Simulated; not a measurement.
**Ti2O: a trial structure relaxed**

Aim: relax Ti2O from this start, NbAs2 type (C2/m, No. 12), and see where it ends.

Program: an electronic-structure code. Level of theory: DFT PBE, scalar-relativistic, plane waves, PAW. These are calculated values, not measurements.

## (1) Starting point

Symmetry: C2/m, No. 12, monoclinic system. Conventional cell: a = 8.194 Å, b = 2.970 Å, c = 6.822 Å, α = 90.00°, β = 119.42°, γ = 90.00°. Ti (site symmetry m) has 5 O at 2.37 to 2.40 Å and 3 Ti at 2.61 to 2.68 Å as nearest neighbours. Ti (site symmetry m) is surrounded by 1 Ti at 2.13 Å and 3 O at 2.33 Å. Around O (site symmetry m) lie 8 Ti at 2.33 to 2.40 Å.

Coordinates:

```
Ti O
1.0
     4.09696   -1.48519    0.00000
     4.09696    1.48519    0.00000
    -3.35081    0.00000    5.94187
Ti O
4 2
Cartesian
  2.9627 0.0000 0.6441
  1.8804 0.0000 5.2978
  5.4652 0.0000 2.8046
  -0.6221 0.0000 3.1373
  0.6313 0.0000 1.1676
  4.2118 0.0000 4.7743
```

## (2) Quick check of gap, pressure and forces

The input, input.yaml:

```yaml
crystal:
  lattice:
    - [4.0969641036, -1.4851932212, 0.0]
    - [4.0969641036, 1.4851932212, 0.0]
    - [-3.3508075776, 0.0, 5.9418749715]
  atoms:
    - { symbol: Ti, position: [0.4059, 0.4059, 0.1084], spin: 1.0 }
    - { symbol: Ti, position: [0.5941, 0.5941, 0.8916], spin: 1.0 }
    - { symbol: Ti, position: [0.86, 0.86, 0.472], spin: 1.0 }
    - { symbol: Ti, position: [0.14, 0.14, 0.528], spin: 1.0 }
    - { symbol: O, position: [0.1574, 0.1574, 0.1965] }
    - { symbol: O, position: [0.8426, 0.8426, 0.8035] }
basis:
  ecutwfc: 420
kpoints:
  mp_grid: { grid: [6, 6, 4] }
hamiltonian:
  xc: pbe
scf:
  occupations: { method: gaussian, width: 0.1 }
  lower_state_search: "off"
output:
  forces: true
  stress: true
  eigenvalues: true
  populations: true
magnetization:
  spin_polarized: true
```

Output, cut to the lines that bear on the results:

```text
[...]
SCF converged after 19 iterations
Magnetization: 0.0000 μB (30.0000 up, 30.0000 down)
Absolute magnetization: 0.0000 μB (∫|ρ↑−ρ↓|, with the PAW one-centre terms)
Spin contamination: 0.0000 ħ² per cell (⟨S²⟩ above its minimum at these occupations)
Per-site moments (μB) at R_I (Å): [(2.2925817219830687e-7, 0.9758964958265763), (2.2925817224306626e-7, 0.9758964958265756), (1.6201755610468008e-7, 0.8797681351354013), (1.6201755606746881e-7, 0.8797681351354013), (8.723909414126721e-7, 0.9610991464270576), (8.72390941377238e-7, [...]
Free energy (F): -11135.131992 eV
[...]
E sigma→0 (E₀):  -11135.119055 eV
Entropy (-TS):   -0.025874 eV (-4.312 meV/atom)
Fermi energy:    15.318933 eV
[...]
--- Forces (eV/Å), atoms counted from 1 ---
  atom   1  Ti    -0.04100503    -0.00000000     1.35745319
  atom   2  Ti     0.04100503     0.00000000    -1.35745319
  atom   3  Ti    -0.98647683    -0.00000000    -1.94034015
  atom   4  Ti     0.98647683     0.00000000     1.94034015
  atom   5  O      0.15445211    -0.00000000    -0.53393388
  atom   6  O     -0.15445211     0.00000000     0.53393388
[...]
--- Stress (GPa, compression-positive) ---
       15.090292       0.000000      -0.354634
        0.000000      -8.920557       0.000000
       -0.354634       0.000000     -14.123610
  P = ⅓ Tr σ = -2.6513 GPa (-26.513 kbar)
--- Band table (eV; the first three rows and the last of 94) ---
[...]
--- Löwdin populations: 6 sites ---
  site symbol       q [e]    m [muB]
     0     Ti     11.4052     0.0000
     1     Ti     11.4052     0.0000
     2     Ti     11.6526     0.0000
     3     Ti     11.6526     0.0000
     4      O      6.7325     0.0000
     5      O      6.7325     0.0000
  spilling = 0.006991 (of n_electrons = 60.000000)
```

It took 35 s on 1 thread of an Arm CPU, shared host; peak memory 0.46 GiB.

Per atom:

```tsv
atom	Löwdin electrons
Ti1	11.41
Ti2	11.41
Ti3	11.65
Ti4	11.65
O5	6.73
O6	6.73
```

The Löwdin counts miss 0.42 of the 60 electrons, which the atomic orbitals do not span, so they are no charges.

From the probe: pressure -2.7 GPa, largest force 2.18 eV/Å, gap on this mesh none (metal). Stress or forces are large, so a loose relaxation on a coarse mesh comes first.

## (3) Rough relaxation on the coarse mesh

The input, input.yaml:

```yaml
crystal:
  lattice:
    - [4.0969641036, -1.4851932212, 0.0]
    - [4.0969641036, 1.4851932212, 0.0]
    - [-3.3508075776, 0.0, 5.9418749715]
  atoms:
    - { symbol: Ti, position: [0.4059, 0.4059, 0.1084] }
    - { symbol: Ti, position: [0.5941, 0.5941, 0.8916] }
    - { symbol: Ti, position: [0.86, 0.86, 0.472] }
    - { symbol: Ti, position: [0.14, 0.14, 0.528] }
    - { symbol: O, position: [0.1574, 0.1574, 0.1965] }
    - { symbol: O, position: [0.8426, 0.8426, 0.8035] }
basis:
  ecutwfc: 420
kpoints:
  mp_grid: { grid: [6, 6, 4] }
hamiltonian:
  xc: pbe
scf:
  occupations: { method: gaussian, width: 0.1 }
  lower_state_search: "off"
output:
  forces: true
  stress: true
  eigenvalues: true
relax:
  adjacent_minimum: "off"
  f_tol: 0.04
  max_steps: 70
  cell: { stress_tol: 0.4 }
```

Output:

```text
Warning: RAYON_NUM_THREADS=1 ignored (pool sized by the plan → 1); use --threads N
Engine: dft, aarch64-unknown-linux-gnu
Pseudopotentials: kind: paw
Pseudopotential: Ti, paw, valence charge 12, recommended cutoff 420 eV (normal), Ti.paw
Pseudopotential: O, paw, valence charge 6, recommended cutoff 420 eV (normal), O.paw
Functional definition: PBE
  parameter kappa = 0.804
  parameter beta = 0.06672455060314922
  exchange = pbe_x(kappa = kappa, mu = beta*pi^2/3)
  correlation = pbe_c(beta = beta)
Crystal: 6 atoms, lattice volume = 72.310 Å³
Basis set: ecut = 420 eV, 1401 PW (Γ), exchange–correlation on 60×60×96 points (8 copies of the dense FFT grid, shifted against one another)
Bands: 36, of which v1, the nominal top of the filled ones, is band 30 counted from 1 (29 counted from 0)
Symmetry: 4 space group operations
Space group: C2/m (ITA 12), of the structure as read, at distance tolerance 4.2e-5 Å
k-points: 47 of 144
Non-local potential: Ti, projectors of the file, l = 0: 3, l = 1: 2, l = 2: 3, l = 3: 1
Non-local potential: O, projectors of the file, l = 0: 2, l = 1: 2, l = 2: 1
PAW form: soft (Blöchl's): semilocal exchange-correlation on the pseudo side does not see the compensation charge
PAW one-centre angular grid: Ti, 590 points (default); XC on 64 Gauss nodes
PAW one-centre angular grid: O, 110 points (default); XC on 64 Gauss nodes
Initial density: superposition of atomic densities (neutral atoms: chi_scale 0, normalization atom), corrected by the library's trained network
Initial wavefunctions: pseudopotential atomic-orbital guess
Functional: x = pbe(κ = 0.804, μ = 0.2195149727645171), c = pbe(β = 0.06672455060314922)
SCF iter   1: F=—  HF=-11135.173789 eV  |F-HF|=—  |Δ(HF+E_count)|=         —  Δρ=1.38e-2  dr2=4.85e-1  ethr=1.77e-3  ⟨swp⟩=4.5  Hψ=6592  notcnv=0
preconditioner: auto → Kerker (q_TF=auto, 2.645 Å⁻¹)  [metal: Δε(μ)=0.009 eV  Ē_g=7.156 eV  σ=0.100 eV  W_gap=0.05  n_scr=20 (ndim 8)  ℏωp=23.1 eV  f_vac=0.000  D(μ)=4.46/eV (n_scr^D=44)]
SCF iter   2: F=—  HF=-11135.145178 eV  |F-HF|=—  |Δ(HF+E_count)|=   2.86e-2  Δρ=7.06e-3  dr2=1.37e-1  ethr=8.09e-4  ⟨swp⟩=1.0  Hψ=2069  notcnv=0  defer=1
SCF iter   3: F=—  HF=-11135.132508 eV  |F-HF|=—  |Δ(HF+E_count)|=   1.27e-2  Δρ=1.47e-3  dr2=2.09e-3  ethr=2.29e-4  ⟨swp⟩=1.8  Hψ=1722  notcnv=0  defer=1
SCF iter   4: F=—  HF=-11135.132076 eV  |F-HF|=—  |Δ(HF+E_count)|=   4.33e-4  Δρ=6.36e-4  dr2=3.48e-4  ethr=3.48e-6  ⟨swp⟩=2.0  Hψ=2220  notcnv=0  defer=1
SCF iter   5: F=—  HF=-11135.132001 eV  |F-HF|=—  |Δ(HF+E_count)|=   7.50e-5  Δρ=1.82e-4  dr2=3.84e-5  ethr=5.80e-7  ⟨swp⟩=2.0  Hψ=2295  notcnv=0  defer=1
SCF iter   6: F=—  HF=-11135.131993 eV  |F-HF|=—  |Δ(HF+E_count)|=   7.76e-6  Δρ=6.28e-5  dr2=2.53e-6  ethr=6.40e-8  ⟨swp⟩=2.0  Hψ=2183  notcnv=0  defer=37
SCF iter   7: F=—  HF=-11135.131992 eV  |F-HF|=—  |Δ(HF+E_count)|=   3.23e-7  Δρ=1.49e-5  dr2=2.42e-7  ethr=4.21e-9  ⟨swp⟩=2.0  Hψ=2296  notcnv=0  defer=38
SCF iter   8: F=-11135.131992 eV  HF=-11135.131992 eV  |F-HF|=8.55e-9  |Δ(HF+E_count)|=   2.69e-8  Δρ=4.60e-6  dr2=1.68e-8  ethr=1.67e-10  ⟨swp⟩=9.1  Hψ=6352  notcnv=0
SCF 1 converged in 8 iterations: F = -11135.131992 eV  dr2 = 1.68e-8
relax step   1: F+E_penalty+E_count = -11135.13199241 eV  Δ(F+E_penalty+E_count) = +0.000e0 eV  max|allowed force component| = 1.940e0 eV/Å  Δτ_max = 0.0000 Å  P = -2.651 GPa  Ω = 72.310 Å³  (8 SCF iters, dr2 threshold 1.00e-7 eV, accepted)
[... from here on, the SCF cycles and remarks between the steps are left out ...]
relax step   2: F+E_penalty+E_count = -11135.89049443 eV  Δ(F+E_penalty+E_count) = -7.585e-1 eV  max|allowed force component| = 1.359e0 eV/Å  Δτ_max = 0.1226 Å  P = +3.741 GPa  Ω = 69.125 Å³  energy of the carried Pulay correction = +7.679e-3 eV  (8 SCF iters, dr2 threshold 6.00e-7 eV, accepted)
relax step   3: F+E_penalty+E_count = -11136.24304037 eV  Δ(F+E_penalty+E_count) = -3.525e-1 eV  max|allowed force component| = 7.857e-1 eV/Å  Δτ_max = 0.0874 Å  P = +6.334 GPa  Ω = 68.692 Å³  energy of the carried Pulay correction = +8.750e-3 eV  (7 SCF iters, dr2 threshold 6.00e-7 eV, accepted)
relax step   4: F+E_penalty+E_count = -11136.49703407 eV  Δ(F+E_penalty+E_count) = -2.540e-1 eV  max|allowed force component| = 4.825e-1 eV/Å  Δτ_max = 0.1096 Å  P = +1.721 GPa  Ω = 71.801 Å³  energy of the carried Pulay correction = +1.205e-3 eV  (7 SCF iters, dr2 threshold 6.00e-7 eV, accepted)
relax step   5: F+E_penalty+E_count = -11136.70252336 eV  Δ(F+E_penalty+E_count) = -2.055e-1 eV  max|allowed force component| = 6.399e-1 eV/Å  Δτ_max = 0.1534 Å  P = -0.762 GPa  Ω = 73.769 Å³  energy of the carried Pulay correction = -3.405e-3 eV  (7 SCF iters, dr2 threshold 6.00e-7 eV, accepted)
relax step   6: F+E_penalty+E_count = -11136.92901225 eV  Δ(F+E_penalty+E_count) = -2.265e-1 eV  max|allowed force component| = 7.238e-1 eV/Å  Δτ_max = 0.1181 Å  P = +0.372 GPa  Ω = 74.719 Å³  energy of the carried Pulay correction = -5.586e-3 eV  (7 SCF iters, dr2 threshold 6.00e-7 eV, accepted)
relax step   7: F+E_penalty+E_count = -11137.31508440 eV  Δ(F+E_penalty+E_count) = -3.861e-1 eV  max|allowed force component| = 8.041e-1 eV/Å  Δτ_max = 0.1948 Å  P = +1.151 GPa  Ω = 76.135 Å³  energy of the carried Pulay correction = -8.787e-3 eV  (8 SCF iters, dr2 threshold 6.00e-7 eV, accepted)
relax step   8: F+E_penalty+E_count = -11137.41400612 eV  Δ(F+E_penalty+E_count) = -9.892e-2 eV  max|allowed force component| = 1.483e0 eV/Å  Δτ_max = 0.1953 Å  P = +4.495 GPa  Ω = 76.943 Å³  energy of the carried Pulay correction = -1.059e-2 eV  (8 SCF iters, dr2 threshold 6.00e-7 eV, accepted)
relax step   9: F+E_penalty+E_count = -11137.68224477 eV  Δ(F+E_penalty+E_count) = -2.682e-1 eV  max|allowed force component| = 5.005e-1 eV/Å  Δτ_max = 0.1706 Å  P = -1.829 GPa  Ω = 77.317 Å³  energy of the carried Pulay correction = -1.141e-2 eV  (8 SCF iters, dr2 threshold 6.00e-7 eV, accepted)
relax step  10: F+E_penalty+E_count = -11137.71692246 eV  Δ(F+E_penalty+E_count) = -3.468e-2 eV  max|allowed force component| = 3.512e-1 eV/Å  Δτ_max = 0.0349 Å  P = -0.731 GPa  Ω = 77.052 Å³  energy of the carried Pulay correction = -1.083e-2 eV  (7 SCF iters, dr2 threshold 6.00e-7 eV, accepted)
relax step  11: F+E_penalty+E_count = -11137.37546541 eV  Δ(F+E_penalty+E_count) = +3.415e-1 eV  max|allowed force component| = 1.477e0 eV/Å  Δτ_max = 0.1949 Å  P = -2.331 GPa  Ω = 78.586 Å³  energy of the carried Pulay correction = -1.418e-2 eV  (8 SCF iters, dr2 threshold 6.00e-7 eV, rejected (line search))
relax step  12: F+E_penalty+E_count = -11137.75654472 eV  Δ(F+E_penalty+E_count) = -3.962e-2 eV  max|allowed force component| = 8.227e-2 eV/Å  Δτ_max = 0.0331 Å  P = -0.100 GPa  Ω = 77.025 Å³  energy of the carried Pulay correction = -1.077e-2 eV  (10 SCF iters, accepted)
relax step  13: F+E_penalty+E_count = -11137.75611700 eV  Δ(F+E_penalty+E_count) = +4.277e-4 eV  max|allowed force component| = 8.990e-2 eV/Å  Δτ_max = 0.0232 Å  P = -0.489 GPa  Ω = 77.204 Å³  energy of the carried Pulay correction = -1.116e-2 eV  (6 SCF iters, dr2 threshold 6.00e-7 eV, rejected (line search))
relax step  14: F+E_penalty+E_count = -11137.75984084 eV  Δ(F+E_penalty+E_count) = -3.296e-3 eV  max|allowed force component| = 2.243e-2 eV/Å  Δτ_max = 0.0128 Å  P = -0.006 GPa  Ω = 76.993 Å³  energy of the carried Pulay correction = -1.070e-2 eV  (8 SCF iters, accepted)
relax step  15: F+E_penalty+E_count = -11138.03613358 eV  Δ(F+E_penalty+E_count) = -2.763e-1 eV  max|allowed force component| = 1.946e-2 eV/Å  Δτ_max = 0.0000 Å  P = +4.093 GPa  Ω = 76.993 Å³  stress off target by 1.06e1 GPa  SCF on the basis re-selected at this cell (its energy is not comparable with the rows above)  (7 SCF iters)
relax step  16: F+E_penalty+E_count = -11138.08053278 eV  Δ(F+E_penalty+E_count) = -4.440e-2 eV  max|allowed force component| = 6.539e-2 eV/Å  Δτ_max = 0.0108 Å  P = +3.070 GPa  Ω = 77.630 Å³  energy of the carried Pulay correction = -1.351e-3 eV  (6 SCF iters, dr2 threshold 6.00e-7 eV, accepted)
relax step  17: F+E_penalty+E_count = -11138.13002249 eV  Δ(F+E_penalty+E_count) = -4.949e-2 eV  max|allowed force component| = 8.310e-2 eV/Å  Δτ_max = 0.0188 Å  P = +2.007 GPa  Ω = 78.420 Å³  energy of the carried Pulay correction = -3.171e-3 eV  (6 SCF iters, dr2 threshold 6.00e-7 eV, accepted)
relax step  18: F+E_penalty+E_count = -11138.16918965 eV  Δ(F+E_penalty+E_count) = -3.917e-2 eV  max|allowed force component| = 4.640e-2 eV/Å  Δτ_max = 0.0311 Å  P = +0.759 GPa  Ω = 79.604 Å³  energy of the carried Pulay correction = -6.254e-3 eV  (7 SCF iters, dr2 threshold 6.00e-7 eV, accepted)
relax step  19: F+E_penalty+E_count = -11138.17036768 eV  Δ(F+E_penalty+E_count) = -1.178e-3 eV  max|allowed force component| = 6.424e-2 eV/Å  Δτ_max = 0.0459 Å  P = -0.204 GPa  Ω = 80.354 Å³  energy of the carried Pulay correction = -8.403e-3 eV  (6 SCF iters, dr2 threshold 6.00e-7 eV, accepted)
relax step  20: F+E_penalty+E_count = -11138.17396552 eV  Δ(F+E_penalty+E_count) = -3.598e-3 eV  max|allowed force component| = 5.792e-2 eV/Å  Δτ_max = 0.0274 Å  P = -0.023 GPa  Ω = 80.147 Å³  energy of the carried Pulay correction = -7.799e-3 eV  (6 SCF iters, dr2 threshold 6.00e-7 eV, accepted)
relax step  21: F+E_penalty+E_count = -11138.17447989 eV  Δ(F+E_penalty+E_count) = -5.144e-4 eV  max|allowed force component| = 1.276e-2 eV/Å  Δτ_max = 0.0040 Å  P = +0.035 GPa  Ω = 80.165 Å³  energy of the carried Pulay correction = -7.846e-3 eV  (6 SCF iters, dr2 threshold 2.10e-7 eV, accepted)
relax step  22: F+E_penalty+E_count = -11138.18805227 eV  Δ(F+E_penalty+E_count) = -1.357e-2 eV  max|allowed force component| = 1.190e-2 eV/Å  Δτ_max = 0.0000 Å  P = +0.149 GPa  Ω = 80.165 Å³  stress off target by 4.54e-1 GPa  SCF on the basis re-selected at this cell (its energy is not comparable with the rows above)  (6 SCF iters)
relax step  23: F+E_penalty+E_count = -11138.18820726 eV  Δ(F+E_penalty+E_count) = -1.550e-4 eV  max|allowed force component| = 6.123e-3 eV/Å  Δτ_max = 0.0047 Å  P = +0.020 GPa  Ω = 80.310 Å³  energy of the carried Pulay correction = -2.951e-4 eV  (6 SCF iters, dr2 threshold 5.16e-7 eV, accepted)
relax step  24: F+E_penalty+E_count = -11138.18854264 eV  Δ(F+E_penalty+E_count) = -3.354e-4 eV  max|allowed force component| = 6.151e-3 eV/Å  Δτ_max = 0.0000 Å  P = +0.021 GPa  Ω = 80.310 Å³  stress off target by 6.34e-2 GPa  SCF on the basis re-selected at this cell (its energy is not comparable with the rows above)  (6 SCF iters)
basis re-selected at this cell: Δ(F+E_penalty+E_count) = -3.354e-4 eV, ΔP = +0.000 GPa vs the last step (what re-selecting the basis moved, of the pressure what is left beyond the Pulay correction that the steps carried, after the strain that the cell walked since its last selection, with what the two solves' SCF thresholds leave and, on support functions, any second-order correction that the steps lacked; it is no measure of the basis error at this ecutwfc). This SCF's stress stands 6.34e-2 GPa from its target on what of the cell is left free (relax.cell.stress_tol is 4.00e-1 GPa) and its largest allowed force component is 6.15e-3 eV/Å (relax.f_tol is 4.00e-2 eV/Å): within both
SCF converged after 6 iterations
Free energy (F): -11138.188543 eV
Harris-Foulkes:  -11138.188543 eV  (|F-HF|=0.00e0)
Internal energy: -11138.171674 eV  (E = F + TS)
E sigma→0 (E₀):  -11138.180108 eV
Entropy (-TS):   -0.016869 eV (-2.811 meV/atom)
Fermi energy:    13.415331 eV
--- Per-component energies (eV) ---
  E_band       = -622.101988
  E_kinetic    = 1442.680619
  E_local      = -3996.003618  (includes V_loc(G=0)·N_el)
  E_nonlocal   = 126.422574
  E_hartree    = 1618.226444
  E_xc         = -539.009968
  E_vxc        = -678.405712  (∫ρ·V_xc dr)
  E_paw        = -4505.731847  (= ΣΔE_a)
  E_vpaw       = -753.253978  (= ΣTr[D̂ρ^β])
  E_aug_tail   = 0.005260  (compensation charges beyond the density's cutoff)
  E_ewald      = -5284.761137
  E_smearing   = -0.016869  (= −TS)
  E_closure    = -0.000000  (closes the sum)
  Σ components = -11138.188543   (vs F -11138.188543, Δ=0.00e0)
--- Forces (eV/Å), atoms counted from 1 ---
  atom   1  Ti    -0.00155122     0.00000000     0.00037074
  atom   2  Ti     0.00155122    -0.00000000    -0.00037074
  atom   3  Ti     0.00417467     0.00000000     0.00136742
  atom   4  Ti    -0.00417467    -0.00000000    -0.00136742
  atom   5  O      0.00143869    -0.00000000    -0.00615107
  atom   6  O     -0.00143869     0.00000000     0.00615107
  max |Σ_I F_I| component: 8.67e-19 eV/Å
--- Stress (GPa, compression-positive) ---
        0.062707       0.000000      -0.006393
        0.000000      -0.007576       0.000000
       -0.006393       0.000000       0.006452
  P = ⅓ Tr σ = 0.0205 GPa (0.205 kbar)
--- Band table (eV; the first three rows and the last of 47) ---
  k-point 0: bands = ["-43.7949", "-43.7530", "-43.4089", "-43.3821", "-20.3729", "-20.2648", "-20.1856", "-20.0657", "-19.8048", "-19.7611", "-19.7095", "-19.5857", "-19.5508", "-19.5238", "-19.5193", "-19.4819", "-7.1551", "-6.7948", "6.1571", "6.5815", "6.7749", "7.5159", "7.7880", "7.8546", "9.6785", "12.0388", "12.3470", "12.6327", "12.8275", "13.3645", "13.5953", "14.0438", "14.2213", "14.4768", "14.6945", "14.7085"]
[... 3 lines left out ...]
--- Relaxed structure (21 steps of the walk, 19 accepted, 3 SCFs on fresh bases) ---
  F+E_penalty+E_count = -11138.18854264 eV   max|allowed force component| = 6.151e-3 eV/Å   (the final SCF, on the basis selected at the relaxed cell)
  cell:  # Å, volume = 80.3104 Å³
    - [5.182360202456558, -1.451013593828906, -0.4599379918808084]
    - [5.182360202456558, 1.451013593828906, -0.4599379918808084]
    - [-4.905580173617475, -3.892462525188317e-17, 5.7753898544182265]
  atoms:
    - { symbol: Ti, position: [0.431640871985738, 0.431640871985738, 0.17604302742308997] }
    - { symbol: Ti, position: [0.5683591280142618, 0.5683591280142618, 0.8239569725769097] }
    - { symbol: Ti, position: [0.7910666951474651, 0.7910666951474651, 0.3738381430083195] }
    - { symbol: Ti, position: [0.20893330485253475, 0.20893330485253475, 0.6261618569916806] }
    - { symbol: O, position: [0.20599020272865098, 0.20599020272865098, 0.10979811478256635] }
    - { symbol: O, position: [0.7940097972713492, 0.7940097972713492, 0.8902018852174337] }
```

Wall time 3.1 min (1 thread of an Arm CPU, shared host); peak memory 0.45 GiB.

Step by step:

```csv
step,energy from step 1 (eV/cell),largest force component (eV/Å),pressure (GPa),volume (Å³)
1,0.0000,1.9403,-2.65,72.31
2,-0.7585,1.3586,3.74,69.13
3,-1.1110,0.7857,6.33,68.69
4,-1.3650,0.4825,1.72,71.80
5,-1.5705,0.6399,-0.76,73.77
6,-1.7970,0.7238,0.37,74.72
7,-2.1831,0.8041,1.15,76.14
8,-2.2820,1.4834,4.49,76.94
9,-2.5503,0.5005,-1.83,77.32
10,-2.5849,0.3512,-0.73,77.05
11,-2.2435,1.4768,-2.33,78.59
12,-2.6246,0.0823,-0.10,77.02
13,-2.6241,0.0899,-0.49,77.20
14,-2.6278,0.0224,-0.01,76.99
15,-2.9041,0.0195,4.09,76.99
16,-2.9485,0.0654,3.07,77.63
17,-2.9980,0.0831,2.01,78.42
18,-3.0372,0.0464,0.76,79.60
19,-3.0384,0.0642,-0.20,80.35
20,-3.0420,0.0579,-0.02,80.15
21,-3.0425,0.0128,0.04,80.16
22,-3.0561,0.0119,0.15,80.16
23,-3.0562,0.0061,0.02,80.31
24,-3.0566,0.0062,0.02,80.31
```

Step 1 is the start. Steps 15, 22, 24 each repeat the geometry before them on a plane-wave basis chosen anew, so the energy can jump there without any move. The walk judges its steps with a correction for the finite basis (Pulay term) that this column leaves out, so accepted steps can climb here and lower ones be refused.

Lengths and angles in the start's conventional setting:

|  | before | after | change |
| --- | --- | --- | --- |
| a (Å) | 8.194 | 10.405 | +27.0 % |
| b (Å) | 2.970 | 2.902 | -2.3 % |
| c (Å) | 6.822 | 7.578 | +11.1 % |
| β (°) | 119.42 | 135.42 | +13.4 % |
| volume (Å³/atom) | 12.05 | 13.39 | +11.1 % |
| shortest distance (Å) | 2.133 | 2.021 | -5.2 % |
| space group (0.01 Å) | C2/m | C2/m | same |

Forces and stress were held to the start's 4 operations: a distortion of lower symmetry was not tested.

[end of part 1 of 2]
